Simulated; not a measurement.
# Al5InSb6: properties of a relaxed candidate, part 3 of 3

The task, for Al5InSb6: see whether it has a gap, which orbitals make up the states near it and how charge is shared, tighten the relaxation and compute its phonons.

DFT PBE, scalar-relativistic, plane waves, PAW.

**7. Force constants and dispersion**

input.yaml reads:

```yaml
crystal:
  lattice:
    - [4.4497130565, 0.0, 0.0]
    - [0.0, 4.4497130565, 0.0]
    - [0.0, 0.0, 18.8574853691]
  atoms:
    - { symbol: Al, position: [0.0, 0.0, 0.8265491128] }
    - { symbol: Al, position: [0.5, 0.5, 0.6632003936] }
    - { symbol: Al, position: [0.0, 0.0, 0.5] }
    - { symbol: Al, position: [0.5, 0.5, 0.3367996064] }
    - { symbol: Al, position: [0.0, 0.0, 0.1734508872] }
    - { symbol: In, position: [0.5, 0.5, 0.0] }
    - { symbol: Sb, position: [0.5, 0.0, 0.7448269053] }
    - { symbol: Sb, position: [0.0, 0.5, 0.5815896257] }
    - { symbol: Sb, position: [0.5, 0.0, 0.4184103743] }
    - { symbol: Sb, position: [0.0, 0.5, 0.2551730947] }
    - { symbol: Sb, position: [0.5, 0.0, 0.0927844576] }
    - { symbol: Sb, position: [0.0, 0.5, 0.9072155424] }
basis:
  ecutwfc: 420
kpoints:
  mp_grid: { grid: [6, 6, 2] }
hamiltonian:
  xc: pbe
scf:
  occupations: { method: fixed }
output:
  eigenvalues: true
phonons:
  method: dfpt
  dielectric: true
  rigid_motions: translations
  qmesh: [2, 2, 1]
  temperatures: { t_max: 1000, t_step: 100 }
  qpath:
    path:
      - [[0.0, 0.0, 0.0], [0.0, 0.5, 0.0], [0.5, 0.5, 0.0], [0.0, 0.0, 0.0], [0.0, 0.0, 0.5], [0.0, 0.5, 0.5], [0.5, 0.5, 0.5], [0.0, 0.0, 0.5]]
      - [[0.0, 0.5, 0.0], [0.0, 0.5, 0.5]]
      - [[0.5, 0.5, 0.0], [0.5, 0.5, 0.5]]
    npoints: 8
```

Started as:

```
$ dft run input.yaml --threads 4 --pin off --max-ram 8192MiB --backend cpu --events-out ev --progress --plain --runs-dir out
```

Standard output:

```text
Warning: phonons: the dynamical matrix that this run interpolates holds no multipole term above the dipole-dipole one, and a site of this crystal is no centre of inversion, so its interpolated transverse optical and acoustic branches and sound speeds can stay off near Gamma, and the density of states and the thermodynamics with them. What a run solves at a wave vector of phonons.qpoints, Gamma apart, where the deck admits one, is free of this, and under fd what a larger phonons.supercell samples
Warning: RAYON_NUM_THREADS=4 ignored (pool sized by the plan → 4); use --threads N
Engine: dft, x86_64-unknown-linux-gnu
Pseudopotentials: kind: paw
Pseudopotential: Al, paw, valence charge 3, recommended cutoff 420 eV (normal), Al.paw
Pseudopotential: In, paw, valence charge 13, recommended cutoff 420 eV (normal), In.paw
Pseudopotential: Sb, paw, valence charge 15, recommended cutoff 420 eV (normal), Sb.paw
Functional definition: PBE
  parameter kappa = 0.804
  parameter beta = 0.06672455060314922
  exchange = pbe_x(kappa = kappa, mu = beta*pi^2/3)
  correlation = pbe_c(beta = beta)
Crystal: 12 atoms, lattice volume = 373.377 Å³
Basis set: ecut = 420 eV, 7367 PW (Γ), exchange–correlation on 60×60×256 points (8 copies of the dense FFT grid, shifted against one another)
Bands: 71, of which v1, the nominal top of the filled ones, is band 59 counted from 1 (58 counted from 0)
Symmetry: 8 space group operations
k-points: 40 of 72 (irreducible under 1 space group operation, time reversal used)
Non-local potential: Al, projectors of the file, l = 0: 2, l = 1: 2, l = 2: 1
Non-local potential: In, projectors of the file, l = 0: 2, l = 1: 2, l = 2: 2, l = 3: 2
Non-local potential: Sb, projectors of the file, l = 0: 2, l = 1: 2, l = 2: 2, l = 3: 2
PAW form: soft (Blöchl's): semilocal exchange-correlation on the pseudo side does not see the compensation charge
PAW one-centre angular grid: Al, 110 points (default); XC on 64 Gauss nodes
PAW one-centre angular grid: In, 590 points (default); XC on 64 Gauss nodes
PAW one-centre angular grid: Sb, 590 points (default); XC on 64 Gauss nodes
Initial density: superposition of atomic densities (neutral atoms: chi_scale 0, normalization atom), corrected by the library's trained network
Initial wavefunctions: pseudopotential atomic-orbital guess
Functional: x = pbe(κ = 0.804, μ = 0.2195149727645171), c = pbe(β = 0.06672455060314922)
SCF iter   1: F=—  HF=-47194.177030 eV  |F-HF|=—  |Δ(HF+E_count)|=         —  Δρ=1.74e-3  dr2=2.33e-2  ethr=1.77e-3  ⟨swp⟩=5.2  Hψ=9468  notcnv=0  defer=306
preconditioner: auto → Resta (q_TF=auto, 2.252 Å⁻¹)  ε∞=3.7  [insulator: Δε(μ)=0.875 eV  Ē_g=8.839 eV  n_scr=84 (ndim 8)  ℏωp=14.6 eV  f_vac=0.032  ε∞_Penn≈3.7]
SCF iter   2: F=—  HF=-47194.169376 eV  |F-HF|=—  |Δ(HF+E_count)|=   7.65e-3  Δρ=1.05e-3  dr2=8.79e-3  ethr=1.97e-5  ⟨swp⟩=2.6  Hψ=5822  notcnv=0  defer=398
SCF iter   3: F=—  HF=-47194.169192 eV  |F-HF|=—  |Δ(HF+E_count)|=   1.84e-4  Δρ=5.87e-4  dr2=1.33e-3  ethr=7.45e-6  ⟨swp⟩=3.0  Hψ=5021  notcnv=0  defer=398
SCF iter   4: F=—  HF=-47194.168783 eV  |F-HF|=—  |Δ(HF+E_count)|=   4.09e-4  Δρ=2.28e-4  dr2=2.49e-4  ethr=1.13e-6  ⟨swp⟩=2.0  Hψ=4669  notcnv=0  defer=398
SCF iter   5: F=—  HF=-47194.168932 eV  |F-HF|=—  |Δ(HF+E_count)|=   1.48e-4  Δρ=9.88e-5  dr2=2.05e-4  ethr=2.11e-7  ⟨swp⟩=2.0  Hψ=4974  notcnv=0  defer=354
SCF iter   6: F=—  HF=-47194.168922 eV  |F-HF|=—  |Δ(HF+E_count)|=   9.94e-6  Δρ=5.47e-5  dr2=1.03e-5  ethr=1.73e-7  ⟨swp⟩=2.0  Hψ=2932  notcnv=0  defer=258
SCF iter   7: F=—  HF=-47194.168939 eV  |F-HF|=—  |Δ(HF+E_count)|=   1.75e-5  Δρ=1.11e-5  dr2=5.80e-7  ethr=8.75e-9  ⟨swp⟩=2.0  Hψ=4976  notcnv=0  defer=257
SCF iter   8: F=—  HF=-47194.168940 eV  |F-HF|=—  |Δ(HF+E_count)|=   5.75e-7  Δρ=3.42e-6  dr2=6.79e-8  ethr=4.92e-10  ⟨swp⟩=2.0  Hψ=4953  notcnv=0  defer=257
SCF iter   9: F=—  HF=-47194.168940 eV  |F-HF|=—  |Δ(HF+E_count)|=   9.55e-8  Δρ=8.23e-7  dr2=5.59e-9  ethr=5.76e-11  ⟨swp⟩=3.0  Hψ=4952  notcnv=0  defer=257
SCF iter  10: F=—  HF=-47194.168940 eV  |F-HF|=—  |Δ(HF+E_count)|=   8.34e-9  Δρ=3.52e-7  dr2=1.23e-9  ethr=4.74e-12  ⟨swp⟩=2.0  Hψ=4953  notcnv=0  defer=257
SCF iter  11: F=-47194.168940 eV  HF=-47194.168940 eV  |F-HF|=8.73e-11  |Δ(HF+E_count)|=  4.51e-10  Δρ=1.04e-7  dr2=6.73e-11  ethr=1.00e-12  ⟨swp⟩=15.7  Hψ=19534  notcnv=0
SCF 1 converged in 11 iterations: F = -47194.168940 eV  dr2 = 6.73e-11
DFPT response loops at Γ: preconditioner auto → Resta (q_TF=auto, 2.252 Å⁻¹)  ε∞=8.2 (no band partly filled); β = 1.00, the filter's whole step (`scf.mixing.beta` (0.50) is not read by the response loops at its default; to damp them type it under 1.00, their step now; it binds the ground state too); Broyden in place of MSR1
── the response to a field inside a basis, on 20×20×6 k-points: an SCF that follows is theirs, and a resumed run solves both again ──
Bands: 60, of which v1, the nominal top of the filled ones, is band 59 counted from 1 (58 counted from 0)
k-points: 165
Initial density: handed on by an earlier stage of this run
Initial wavefunctions: pseudopotential atomic-orbital guess (no wavefunctions were taken with the density)
Eigensolver: Dense (165 Hₖ)
SCF iter   1: F=—  HF=-47193.635883 eV  |F-HF|=—  |Δ(HF+E_count)|=         —  Δρ=4.56e-4  dr2=7.87e-4  ethr=1.00e-1
preconditioner: auto → Resta (q_TF=auto, 2.252 Å⁻¹)  ε∞=4.6  [insulator: Δε(μ)=0.990 eV  Ē_g=7.675 eV  n_scr=84 (ndim 8)  ℏωp=14.6 eV  f_vac=0.024  ε∞_Penn≈4.6]
SCF iter   2: F=—  HF=-47193.635768 eV  |F-HF|=—  |Δ(HF+E_count)|=   1.14e-4  Δρ=2.44e-4  dr2=2.31e-4  ethr=6.67e-7
SCF iter   3: F=—  HF=-47193.635802 eV  |F-HF|=—  |Δ(HF+E_count)|=   3.31e-5  Δρ=5.03e-5  dr2=1.64e-5  ethr=1.95e-7
SCF iter   4: F=—  HF=-47193.635811 eV  |F-HF|=—  |Δ(HF+E_count)|=   9.50e-6  Δρ=1.67e-5  dr2=4.94e-6  ethr=1.39e-8
SCF iter   5: F=—  HF=-47193.635813 eV  |F-HF|=—  |Δ(HF+E_count)|=   1.79e-6  Δρ=7.00e-6  dr2=6.32e-7  ethr=4.19e-9
SCF iter   6: F=-47193.635813 eV  HF=-47193.635813 eV  |F-HF|=2.02e-8  |Δ(HF+E_count)|=   2.23e-7  Δρ=2.39e-6  dr2=4.75e-8  ethr=5.36e-10
SCF 1 converged in 6 iterations: F = -47193.635813 eV  dr2 = 4.75e-8
DFPT response loops at Γ: preconditioner auto → Resta (q_TF=auto, 2.252 Å⁻¹)  ε∞=7.8 (no band partly filled); β = 1.00, the filter's whole step (`scf.mixing.beta` (0.50) is not read by the response loops at its default; to damp them type it under 1.00, their step now; it binds the ground state too); Broyden in place of MSR1
WARN: field response: ε∞ stands inside a basis, on 20×20×6 points; the force constants stand on the 6×6×2 k-mesh, whose period is 7.79 times the interband length at k = (0.0000, 0.0000, 0.0000), direct gap 0.882 eV, under 14: take them and everything formed from them as unconverged, and compare with a denser kpoints.mp_grid
NSCF: frozen V_eff on 20 k-points
NSCF: frozen V_eff on 64 k-points
DFPT response loops at q = (0, -0.5, 0) (fractional): preconditioner auto → Resta (q_TF=auto, 2.252 Å⁻¹)  ε∞=8.2 (no band partly filled); β = 1.00, the filter's whole step (`scf.mixing.beta` (0.50) is not read by the response loops at its default; to damp them type it under 1.00, their step now; it binds the ground state too); Broyden in place of MSR1
```

It took 42 min on 4 threads of AMD EPYC 7R43 (Zen 3), shared host.

The run hit its time limit, so its numbers aren't used.

**8. Linear response at Γ**

input.yaml: that of step 7 with these lines changed.

```diff
@@ -32,9 +32 @@
   rigid_motions: translations
-  qmesh: [2, 2, 1]
-  temperatures: { t_max: 1000, t_step: 100 }
-  qpath:
-    path:
-      - [[0.0, 0.0, 0.0], [0.0, 0.5, 0.0], [0.5, 0.5, 0.0], [0.0, 0.0, 0.0], [0.0, 0.0, 0.5], [0.0, 0.5, 0.5], [0.5, 0.5, 0.5], [0.0, 0.0, 0.5]]
-      - [[0.0, 0.5, 0.0], [0.0, 0.5, 0.5]]
-      - [[0.5, 0.5, 0.0], [0.5, 0.5, 0.5]]
-    npoints: 8
```

Started as:

```
$ dft run input.yaml --threads 4 --pin off --max-ram 8192MiB --backend cpu --events-out ev --progress --plain --runs-dir out
```

Standard output:

```text
Warning: RAYON_NUM_THREADS=4 ignored (pool sized by the plan → 4); use --threads N
[... 10 set-up lines as earlier in the session ...]
Crystal: 12 atoms, lattice volume = 373.377 Å³
Basis set: ecut = 420 eV, 7367 PW (Γ), exchange–correlation on 60×60×256 points (8 copies of the dense FFT grid, shifted against one another)
Bands: 71, of which v1, the nominal top of the filled ones, is band 59 counted from 1 (58 counted from 0)
[... 1 set-up line as earlier in the session ...]
k-points: 40 of 72 (irreducible under 1 space group operation, time reversal used)
[... 10 set-up lines as earlier in the session ...]
SCF iter   1: F=—  HF=-47194.177030 eV  |F-HF|=—  |Δ(HF+E_count)|=         —  Δρ=1.74e-3  dr2=2.33e-2  ethr=1.77e-3  ⟨swp⟩=5.2  Hψ=9468  notcnv=0  defer=306
preconditioner: auto → Resta (q_TF=auto, 2.252 Å⁻¹)  ε∞=3.7  [insulator: Δε(μ)=0.875 eV  Ē_g=8.839 eV  n_scr=84 (ndim 8)  ℏωp=14.6 eV  f_vac=0.032  ε∞_Penn≈3.7]
SCF iter   2: F=—  HF=-47194.169376 eV  |F-HF|=—  |Δ(HF+E_count)|=   7.65e-3  Δρ=1.05e-3  dr2=8.79e-3  ethr=1.97e-5  ⟨swp⟩=2.6  Hψ=5822  notcnv=0  defer=398
SCF iter   3: F=—  HF=-47194.169192 eV  |F-HF|=—  |Δ(HF+E_count)|=   1.84e-4  Δρ=5.87e-4  dr2=1.33e-3  ethr=7.45e-6  ⟨swp⟩=3.0  Hψ=5021  notcnv=0  defer=398
SCF iter   4: F=—  HF=-47194.168783 eV  |F-HF|=—  |Δ(HF+E_count)|=   4.09e-4  Δρ=2.28e-4  dr2=2.49e-4  ethr=1.13e-6  ⟨swp⟩=2.0  Hψ=4669  notcnv=0  defer=398
SCF iter   5: F=—  HF=-47194.168932 eV  |F-HF|=—  |Δ(HF+E_count)|=   1.48e-4  Δρ=9.88e-5  dr2=2.05e-4  ethr=2.11e-7  ⟨swp⟩=2.0  Hψ=4974  notcnv=0  defer=354
SCF iter   6: F=—  HF=-47194.168922 eV  |F-HF|=—  |Δ(HF+E_count)|=   9.94e-6  Δρ=5.47e-5  dr2=1.03e-5  ethr=1.73e-7  ⟨swp⟩=2.0  Hψ=2932  notcnv=0  defer=258
SCF iter   7: F=—  HF=-47194.168939 eV  |F-HF|=—  |Δ(HF+E_count)|=   1.75e-5  Δρ=1.11e-5  dr2=5.80e-7  ethr=8.75e-9  ⟨swp⟩=2.0  Hψ=4976  notcnv=0  defer=257
SCF iter   8: F=—  HF=-47194.168940 eV  |F-HF|=—  |Δ(HF+E_count)|=   5.75e-7  Δρ=3.42e-6  dr2=6.79e-8  ethr=4.92e-10  ⟨swp⟩=2.0  Hψ=4953  notcnv=0  defer=257
SCF iter   9: F=—  HF=-47194.168940 eV  |F-HF|=—  |Δ(HF+E_count)|=   9.55e-8  Δρ=8.23e-7  dr2=5.59e-9  ethr=5.76e-11  ⟨swp⟩=3.0  Hψ=4952  notcnv=0  defer=257
SCF iter  10: F=—  HF=-47194.168940 eV  |F-HF|=—  |Δ(HF+E_count)|=   8.34e-9  Δρ=3.52e-7  dr2=1.23e-9  ethr=4.74e-12  ⟨swp⟩=2.0  Hψ=4953  notcnv=0  defer=257
SCF iter  11: F=-47194.168940 eV  HF=-47194.168940 eV  |F-HF|=8.73e-11  |Δ(HF+E_count)|=  4.51e-10  Δρ=1.04e-7  dr2=6.73e-11  ethr=1.00e-12  ⟨swp⟩=15.7  Hψ=19534  notcnv=0
SCF 1 converged in 11 iterations: F = -47194.168940 eV  dr2 = 6.73e-11
DFPT response loops at Γ: preconditioner auto → Resta (q_TF=auto, 2.252 Å⁻¹)  ε∞=8.2 (no band partly filled); β = 1.00, the filter's whole step (`scf.mixing.beta` (0.50) is not read by the response loops at its default; to damp them type it under 1.00, their step now; it binds the ground state too); Broyden in place of MSR1
Step cancelled. What follows is not a result of the run: it is the report of the last solve that finished, which converged after 11 SCF iterations.
Free energy (F): -47194.168940 eV
Harris-Foulkes:  -47194.168940 eV  (|F-HF|=8.73e-11)
Internal energy: -47194.168940 eV  (E = F + TS)
E sigma→0 (E₀):  -47194.168940 eV
Fermi energy:    5.995278 eV
--- Per-component energies (eV) ---
  E_band       = -1338.065743
  E_kinetic    = 1593.586891
  E_local      = -13757.052749  (includes V_loc(G=0)·N_el)
  E_nonlocal   = 2599.837888
  E_hartree    = 6173.621902
  E_xc         = -1238.359743
  E_vxc        = -813.698830  (∫ρ·V_xc dr)
  E_paw        = -33954.382586  (= ΣΔE_a)
  E_vpaw       = -3307.982686  (= ΣTr[D̂ρ^β])
  E_aug_tail   = 0.000006  (compensation charges beyond the density's cutoff)
  E_ewald      = -8611.420548
  E_smearing   = -0.000000  (= −TS)
  E_closure    = -0.000000  (closes the sum)
  Σ components = -47194.168940   (vs F -47194.168940, Δ=0.00e0)
--- Band table (eV; the first three rows and the last of 40) ---
  k-point 0: bands = ["-22.2753", "-22.2753", "-22.2689", "-22.2681", "-22.2606", "-22.2606", "-22.2518", "-22.2515", "-22.2513", "-22.2507", "-22.2489", "-22.2489", "-22.2485", "-22.2484", "-22.2468", "-22.2468", "-22.2463", "-22.2458", "-22.2445", "-22.2445", "-22.2440", "-22.2440", "-22.2340", "-22.2333", "-22.2323", "-22.2315", "-22.2314", "-22.2312", "-22.2290", "-22.2290", "-8.3752", "-8.3094", "-8.3094", "-8.2604", "-8.2600", "-4.5148", "-4.2138", "-4.1684", "-3.3533", "-3.3328", "-2.6673", "0.5291", "1.5824", "1.7742", "3.7692", "3.8051", "3.8051", "3.9199", "4.1085", "4.1085", "4.2892", "4.2892", "5.0775", "5.0775", "5.2613", "5.2613", "5.9206", "5.9953", "5.9953", "6.8777", "7.1684", "7.2303", "7.4156", "7.4397", "8.0330", "8.0532", "8.3700", "8.4004", "8.8817", "8.9135", "9.0341"]
  k-point 1: bands = ["-22.2753", "-22.2753", "-22.2689", "-22.2681", "-22.2606", "-22.2606", "-22.2518", "-22.2515", "-22.2513", "-22.2507", "-22.2489", "-22.2489", "-22.2485", "-22.2484", "-22.2468", "-22.2468", "-22.2463", "-22.2458", "-22.2445", "-22.2445", "-22.2440", "-22.2440", "-22.2340", "-22.2333", "-22.2323", "-22.2314", "-22.2314", "-22.2312", "-22.2290", "-22.2290", "-8.3752", "-8.3094", "-8.3094", "-8.2604", "-8.2600", "-4.4559", "-4.4071", "-3.8330", "-3.7959", "-2.8838", "-2.8822", "0.7627", "0.9758", "2.6155", "2.7937", "3.8396", "3.8396", "3.9820", "3.9820", "4.5351", "4.5351", "4.7271", "4.7271", "4.9886", "5.0813", "5.6106", "5.6106", "5.8295", "5.8295", "7.1370", "7.1905", "7.5378", "7.5465", "7.6533", "7.7283", "7.8064", "8.0185", "8.7127", "8.7956", "8.9781", "8.9884"]
  k-point 2: bands = ["-22.2754", "-22.2752", "-22.2685", "-22.2676", "-22.2609", "-22.2606", "-22.2513", "-22.2511", "-22.2507", "-22.2501", "-22.2489", "-22.2486", "-22.2478", "-22.2478", "-22.2469", "-22.2469", "-22.2463", "-22.2461", "-22.2448", "-22.2445", "-22.2444", "-22.2441", "-22.2337", "-22.2330", "-22.2324", "-22.2314", "-22.2312", "-22.2312", "-22.2292", "-22.2292", "-8.3696", "-8.3178", "-8.3089", "-8.2622", "-8.2587", "-4.3559", "-4.0699", "-4.0219", "-3.2651", "-3.2500", "-2.6681", "0.6082", "1.3680", "1.5365", "2.9256", "3.0205", "3.2346", "3.7618", "3.8995", "3.9517", "4.2350", "4.4016", "4.4145", "5.1177", "5.2339", "5.3035", "5.3196", "5.4411", "5.9216", "7.4208", "7.7107", "7.7491", "7.9356", "7.9860", "8.0728", "8.6101", "9.0030", "9.0749", "9.1510", "9.1916", "9.1940"]
  k-point 39: bands = ["-22.2766", "-22.2751", "-22.2646", "-22.2646", "-22.2625", "-22.2613", "-22.2507", "-22.2506", "-22.2486", "-22.2484", "-22.2484", "-22.2474", "-22.2474", "-22.2472", "-22.2456", "-22.2456", "-22.2451", "-22.2450", "-22.2443", "-22.2441", "-22.2431", "-22.2431", "-22.2336", "-22.2336", "-22.2318", "-22.2318", "-22.2301", "-22.2301", "-22.2295", "-22.2295", "-8.3564", "-8.3564", "-8.2874", "-8.2798", "-8.2494", "-2.7265", "-2.7265", "-2.7120", "-2.7120", "-2.5432", "-2.5432", "0.5611", "0.5768", "0.5874", "0.6199", "0.7363", "0.7367", "3.0787", "3.1243", "3.3771", "3.3771", "3.5789", "3.6337", "3.7055", "3.7116", "3.7116", "3.7279", "3.7619", "3.7619", "7.5236", "7.6607", "7.6607", "7.7356", "7.7356", "7.8644", "7.8910", "8.1360", "9.9544", "9.9544", "10.0559", "10.1571"]
End of that report.
Error: SIGTERM received: cancelled by the caller after 0 completed visits to k-points in the stopped stage of the field's basis
The harmonic force constants that this run solved are whole in <dir>
```

It took 14 min on 4 threads of AMD EPYC 7R43 (Zen 3), shared host.

The run hit its time limit, so its numbers aren't used.

**9. Outcome**

This closing draws on all 3 parts.

| quantity | value |
| --- | --- |
| gap | 0.88 eV, direct on the path |

In words: The gap is 0.88 eV, with the valence top at Γ and the conduction bottom at Γ on the path. Of the projected weight, the top eV of the valence band is Sb 5p (74 %), and the lowest eV of the conduction band Al 3p (31 %) and Sb 5p (24 %). Spin-orbit coupling is left out, which matters for the bands of Sb.

In a charged cell the pressure and stress hold a term of the neutralising background, so they aren't those of the solid.
